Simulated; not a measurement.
## Molecular dynamics of Na7Mg8F24

Input:

```yaml
crystal:
  lattice:
    - [7.7233001873, -0.1609294548, 0.0582087951]
    - [-0.1609294548, 7.8661895825, 0.0542653552]
    - [0.0582087951, 0.0542653552, 7.7815349772]
  atoms:
    - { symbol: Na, position: [0.00891483, -0.07118634, 0.0147476] }
    - { symbol: Mg, position: [0.2520484, 0.21216802, 0.22503936] }
    - { symbol: F, position: [0.29084396, 0.21983627, -0.02420881] }
    - { symbol: F, position: [0.21238273, -0.05099964, 0.20122297] }
    - { symbol: F, position: [0.02853967, 0.28735961, 0.16552787] }
    - { symbol: Na, position: [-0.00157309, -0.05486641, 0.54492353] }
    - { symbol: Mg, position: [0.25563526, 0.23524931, 0.73416071] }
    - { symbol: F, position: [0.18454625, 0.15754945, 0.50078393] }
    - { symbol: F, position: [0.24642704, -0.03532479, 0.78457906] }
    - { symbol: F, position: [0.00420008, 0.24022264, 0.80509245] }
    - { symbol: Mg, position: [0.25185562, 0.70753458, 0.25048997] }
    - { symbol: F, position: [0.30786471, 0.72940896, -0.02731456] }
    - { symbol: F, position: [0.32496616, 0.47725538, 0.24510627] }
    - { symbol: F, position: [0.00204669, 0.67008443, 0.1916283] }
    - { symbol: Na, position: [-0.03542328, 0.4809285, 0.48421843] }
    - { symbol: Mg, position: [0.24510237, 0.73761239, 0.73970088] }
    - { symbol: F, position: [0.16968259, 0.71556091, 0.50188684] }
    - { symbol: F, position: [0.29879843, 0.46601528, 0.69191849] }
    - { symbol: F, position: [-0.01206978, 0.73858554, 0.78753523] }
    - { symbol: Na, position: [0.51533193, -0.01369171, -0.02006609] }
    - { symbol: Mg, position: [0.76843816, 0.21920221, 0.2065309] }
    - { symbol: F, position: [0.68782356, 0.2661713, -0.0089395] }
    - { symbol: F, position: [0.76485156, -0.03169728, 0.16159082] }
    - { symbol: F, position: [0.49616398, 0.17081374, 0.28186299] }
    - { symbol: Na, position: [0.55277947, -0.05606532, 0.46902661] }
    - { symbol: Mg, position: [0.76133173, 0.22850565, 0.75215167] }
    - { symbol: F, position: [0.8326557, 0.16298928, 0.4359601] }
    - { symbol: F, position: [0.74638168, -0.02920618, 0.78004906] }
    - { symbol: F, position: [0.50860627, 0.23483259, 0.69807657] }
    - { symbol: Na, position: [0.49027317, 0.47252427, 0.02571675] }
    - { symbol: Mg, position: [0.7564319, 0.71610762, 0.23119463] }
    - { symbol: F, position: [0.66870131, 0.69273677, -0.0030353] }
    - { symbol: F, position: [0.71070886, 0.45566884, 0.26917429] }
    - { symbol: F, position: [0.4975438, 0.74646699, 0.31574387] }
    - { symbol: Na, position: [0.49959277, 0.52236556, 0.5105313] }
    - { symbol: Mg, position: [0.73508217, 0.71117539, 0.76324738] }
    - { symbol: F, position: [0.80457203, 0.7637041, 0.46907917] }
    - { symbol: F, position: [0.74651036, 0.48606845, 0.65267763] }
    - { symbol: F, position: [0.49889049, 0.73760517, 0.67291401] }
basis:
  ecutwfc: 420.0
kpoints:
  mp_grid: { grid: [2, 2, 2] }
hamiltonian:
  xc: pbe
  dispersion: d3bj
scf:
  occupations: { method: fermi_dirac, width: 0.05 }
  lower_state_search: "off"
md:
  timestep: 2
  n_steps: 200
  ensemble: nvt_langevin
  temperature: 800.0
  initial_velocities: maxwell_boltzmann
  seed: 895219
  friction: 0.05
```

Command:

```bash
$ dft run input.yaml --threads 4 --pin off --max-ram 10240MiB --backend cpu --events-out ev --progress --plain --runs-dir out
```

It goes on from the last frame of an earlier run, with new velocities.

Output, in part (step lines):

```
md step     0: t =     0.00 fs  T =   779.5 K  F+E_penalty+E_count = -45254.29828953 eV  E_kin = 3.929504 eV  (22 SCF iters)
md step     1: t =     2.00 fs  T =   788.6 K  F+E_penalty+E_count = -45254.34473257 eV  E_kin = 3.975510 eV  (15 SCF iters)
md step     2: t =     4.00 fs  T =   850.2 K  F+E_penalty+E_count = -45254.37218002 eV  E_kin = 4.286017 eV  (14 SCF iters)
md step     3: t =     6.00 fs  T =   805.6 K  F+E_penalty+E_count = -45254.35932175 eV  E_kin = 4.061199 eV  (14 SCF iters)
md step     4: t =     8.00 fs  T =   765.8 K  F+E_penalty+E_count = -45254.34079905 eV  E_kin = 3.860748 eV  (14 SCF iters)
md step     5: t =    10.00 fs  T =   848.6 K  F+E_penalty+E_count = -45254.31458561 eV  E_kin = 4.277919 eV  (12 SCF iters)
md step     6: t =    12.00 fs  T =   850.8 K  F+E_penalty+E_count = -45254.25780486 eV  E_kin = 4.289200 eV  (13 SCF iters)
md step     7: t =    14.00 fs  T =   836.9 K  F+E_penalty+E_count = -45254.17911855 eV  E_kin = 4.218869 eV  (12 SCF iters)
[... lines left out ...]
```

The steps, from the saved trajectory:

```
time (fs)  T (K)  potential energy less start (eV)
      0.0    779                             0.000
     12.0    851                             0.040
     24.0    795                             0.325
     36.0    897                             0.068
     48.0    972                             0.106
     60.0    842                            -0.134
     72.0    589                             0.171
     84.0    735                            -0.191
     96.0    704                            -0.015
    108.0    760                            -0.079
    120.0    773                             0.296
    132.0    652                             0.362
    144.0    894                            -0.072
    156.0    741                            -0.360
    168.0    817                            -0.284
    180.0    845                             0.010
    192.0    775                             0.239
    204.0    728                             0.249
    216.0    979                            -0.197
    228.0    686                             0.289
    240.0    747                             0.656
    252.0    930                             0.373
    264.0    920                            -0.365
    276.0    796                            -0.120
    288.0    668                             0.257
    300.0    864                             0.078
    312.0    870                             0.257
    324.0    865                             0.676
    336.0    837                             0.565
    348.0    861                             0.635
    360.0    730                             0.550
    372.0    763                             0.069
    384.0    876                            -0.175
    396.0    850                             0.105
```

The run went to its last step. A run of 0.4 ps of so small a system gives no equilibrium averages. Limits of this set-up: coarse k mesh, odd electron count without spin.

Mean squared displacements from the first frame to the last, about the centre of mass: Na 0.18 Å², Mg 0.05 Å², F 0.45 Å².

Last frame:

```xyz
39
Lattice="7.7233 -0.1609 0.0582 -0.1609 7.8662 0.0543 0.0582 0.0543 7.7815" Properties=species:S:1:pos:R:3
Na 0.185 -0.299 -0.342
Mg 1.846 1.642 1.842
F 2.087 1.212 -0.086
F 2.063 -0.220 2.109
F -0.088 1.003 1.754
Na -0.211 -0.434 3.690
Mg 1.813 1.618 5.670
F 1.357 2.167 3.857
F 1.606 -0.260 5.108
F 0.078 1.744 5.947
Mg 1.702 5.626 1.813
F 2.242 6.098 -0.326
F 1.429 3.534 1.474
F -0.133 6.117 1.414
Na -0.302 3.876 3.785
Mg 1.899 5.642 5.673
F 1.257 5.409 3.846
F 2.035 3.481 5.982
F -0.171 5.931 5.911
Na 3.940 -0.162 -0.145
Mg 5.888 1.645 1.706
F 5.102 1.738 -0.039
F 5.224 -0.348 1.509
F 3.900 1.940 2.256
Na 4.111 -0.291 3.548
Mg 5.797 1.728 5.931
F 6.249 1.232 3.731
F 5.971 -0.324 6.116
F 3.812 1.389 5.483
Na 3.270 4.145 0.077
Mg 5.522 5.608 1.630
F 5.072 5.316 -0.252
F 6.044 3.588 1.834
F 3.686 4.818 2.011
Na 4.107 3.645 3.863
Mg 5.586 5.694 5.584
F 5.900 5.892 3.639
F 5.716 3.498 5.433
F 3.663 5.714 5.026
```

The run took 37 min on 4 threads of AMD EPYC 7B13 (Zen 3) (shared host), peak memory 2.4 GiB.
